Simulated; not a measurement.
# CH8OSi2 (SMILES C[SiH2][SiH2]O) at BLYP/6-31G(d) (spherical functions)

Aim: the vertical ionisation energy of CH8OSi2 at BLYP/6-31G* (spherical functions), from 2 runs. 

The calculation is run with an electronic-structure code.

88 further runs of the same task are left out: 88 set aside as unsound or not needed. Runs told in other sessions of the task aren't counted.

## (1) Starting point

The species is CH8OSi2 (12 atoms), meant as a singlet with charge 0. As SMILES, `C[SiH2][SiH2]O`. Geometry: relaxed at PBE0-D4/def2-TZVP. This is one conformer, not always the lowest.

Bond lengths: C1–Si2 1.878 Å, Si2–Si3 2.348 Å, Si3–O4 1.656 Å, C1–H5 1.092 Å, C1–H6 1.092 Å, C1–H7 1.092 Å, Si2–H8 1.491 Å, Si2–H9 1.494 Å, Si3–H10 1.495 Å, Si3–H11 1.486 Å, O4–H12 0.958 Å. Some angles: C1–Si2–Si3 111.4°, Si2–Si3–O4 112.9°, C1–Si2–H8 110.3°, C1–Si2–H9 109.9°, Si3–Si2–H8 109.8°, Si3–Si2–H9 108.3°, Si2–C1–H5 110.9°, Si2–C1–H6 110.7°, Si2–C1–H7 110.8°, Si2–Si3–H10 108.5°.

## (2) The energy at BLYP/6-31G(d) (spherical functions)

File molecule.yaml:

```yaml
crystal:
  periodic: [false, false, false]
  atoms:
    - symbol: C
      position_ang: [-1.363900, 1.513800, -0.148900]
    - symbol: Si
      position_ang: [-0.392800, 0.194400, 0.769900]
    - symbol: Si
      position_ang: [0.929600, -1.075200, -0.697500]
    - symbol: O
      position_ang: [1.869100, -2.191700, 0.084900]
    - symbol: H
      position_ang: [-0.692800, 2.186400, -0.687200]
    - symbol: H
      position_ang: [-1.958800, 2.110300, 0.546100]
    - symbol: H
      position_ang: [-2.043300, 1.060200, -0.874000]
    - symbol: H
      position_ang: [-1.318500, -0.701500, 1.520400]
    - symbol: H
      position_ang: [0.506600, 0.832900, 1.777800]
    - symbol: H
      position_ang: [1.768000, -0.141100, -1.510100]
    - symbol: H
      position_ang: [0.088400, -1.859400, -1.638400]
    - symbol: H
      position_ang: [2.426500, -1.874200, 0.796300]
basis:
  gaussian:
    orbitals: 6-31G_st_-spherical.json
hamiltonian:
  xc: {name: BLYP}
accuracy: high
output: {orbitals: {seedname: orbitals}}
```

The basis set 6-31G* is read from a file made from the Basis Set Exchange's data (not shown).

Launch:

```
$ dft run molecule.yaml --threads 1 --pin off --max-ram 2610MiB --events-out events.jsonl --progress --plain --runs-dir runs
```

Standard output:

```text
Warning: RAYON_NUM_THREADS=1 ignored (pool sized by the plan → 1); use --threads N
Functional definition: BLYP
  name "BLYP"
  parameter beta = 0.0042
  parameter a = 0.04918
  parameter b = 0.132
  parameter c = 0.2533
  parameter d = 0.349
  exchange = b88_x(beta = beta)
  correlation = lyp_c(a = a, b = b, c = c, d = d)
1893 factors; integrals over basis functions are off by at most 5.9e-9 eV
mean field evaluation 1: about -18956.3401 eV, gradient 7.4e1 eV
mean field evaluation 2: about -18921.8154 eV, gradient 1.4e2 eV
mean field evaluation 4: about -18967.3108 eV, gradient 1.1e1 eV
mean field evaluation 8: about -18967.5915 eV, gradient 4.9e-1 eV
mean field evaluation 16: about -18967.5923 eV, gradient 4.7e-5 eV
mean field -18967.59227305 eV, -697.0461593388 hartree, gradient 7.3e-8 eV, S^2 0.000000; 0 other end points of the search recorded, 0 dependent functions left out
reference -18967.59233523 eV, -697.0461616237 hartree; 25, 25 occupied and 55, 55 virtual orbitals, 1893 factors
Total energy: -18967.59233523 eV, -697.0461616237 hartree
```

Run time: 4.2 s. Hardware: 1 thread of Intel Xeon 6975P-C (Granite Rapids), shared host; peak memory 0.23 GiB.

## (3) The doublet cation

File run.yaml:

```yaml
crystal:
  periodic: [false, false, false]
  atoms:
    - {symbol: C, position_ang: [-1.363900, 1.513800, -0.148900]}
    - {symbol: Si, position_ang: [-0.392800, 0.194400, 0.769900]}
    - {symbol: Si, position_ang: [0.929600, -1.075200, -0.697500]}
    - {symbol: O, position_ang: [1.869100, -2.191700, 0.084900]}
    - {symbol: H, position_ang: [-0.692800, 2.186400, -0.687200]}
    - {symbol: H, position_ang: [-1.958800, 2.110300, 0.546100]}
    - {symbol: H, position_ang: [-2.043300, 1.060200, -0.874000]}
    - {symbol: H, position_ang: [-1.318500, -0.701500, 1.520400]}
    - {symbol: H, position_ang: [0.506600, 0.832900, 1.777800]}
    - {symbol: H, position_ang: [1.768000, -0.141100, -1.510100]}
    - {symbol: H, position_ang: [0.088400, -1.859400, -1.638400]}
    - {symbol: H, position_ang: [2.426500, -1.874200, 0.796300]}
basis:
  gaussian:
    orbitals: 6-31G_st_-spherical.json
total_charge: 1
magnetization:
  spin_polarized: true
  initial_magnetization: 1
hamiltonian:
  xc: {name: BLYP}
accuracy: high
output: {orbitals: {seedname: orbitals}}
```

The basis set 6-31G* is read from a file made from the Basis Set Exchange's data (not shown).

Launch:

```
$ dft run run.yaml --threads 1 --pin off --max-ram 2610MiB --events-out events.jsonl --progress --plain --runs-dir runs
```

Standard output, cut to the lines that bear on the results:

```text
Warning: RAYON_NUM_THREADS=1 ignored (pool sized by the plan → 1); use --threads N
[... 9 set-up lines as earlier in the session ...]
1891 factors; integrals over basis functions are off by at most 5.9e-9 eV
mean field evaluation 1: about -18938.2839 eV, gradient 7.0e1 eV
mean field evaluation 2: about -18800.4890 eV, gradient 1.5e2 eV
mean field evaluation 4: about -18955.3543 eV, gradient 2.4e1 eV
mean field evaluation 8: about -18958.6149 eV, gradient 2.8e-1 eV
mean field evaluation 16: about -18958.5986 eV, gradient 1.0e-3 eV
mean field evaluation 32: about -18956.7551 eV, gradient 8.7e0 eV
mean field -18958.59856000 eV, -696.7156464802 hartree, gradient 1.7e-8 eV, S^2 0.751777; 3 other end points of the search recorded, 0 dependent functions left out
reference -18958.59861981 eV, -696.7156486783 hartree; 25, 24 occupied and 55, 56 virtual orbitals, 1891 factors
Total energy: -18958.59861981 eV, -696.7156486783 hartree
```

Run time: 7.8 s. Hardware: 1 thread of Intel Xeon 6975P-C (Granite Rapids), shared host; peak memory 0.3 GiB.

## (4) What came out

Level: BLYP/6-31G* (spherical functions).

```
                                          quantity          value
                     singlet CH8OSi2: total energy  -697.04616 Eh
                      singlet CH8OSi2: HOMO energy       -5.98 eV
                      singlet CH8OSi2: LUMO energy       -0.76 eV
                    singlet CH8OSi2: HOMO–LUMO gap        5.23 eV
                      doublet cation: total energy  -696.71565 Eh
doublet cation: HOMO energy (highest over α and β)      -12.77 eV
 doublet cation: LUMO energy (lowest over α and β)      -11.96 eV
                              doublet cation: ⟨S²⟩          0.752
vertical ionisation energy (to the doublet cation)       8.994 eV
```

Removing an electron at fixed nuclei costs 8.99 eV (207 kcal/mol). −ε(HOMO) before ionisation, 5.98 eV, is 3.01 eV below this ionisation energy.
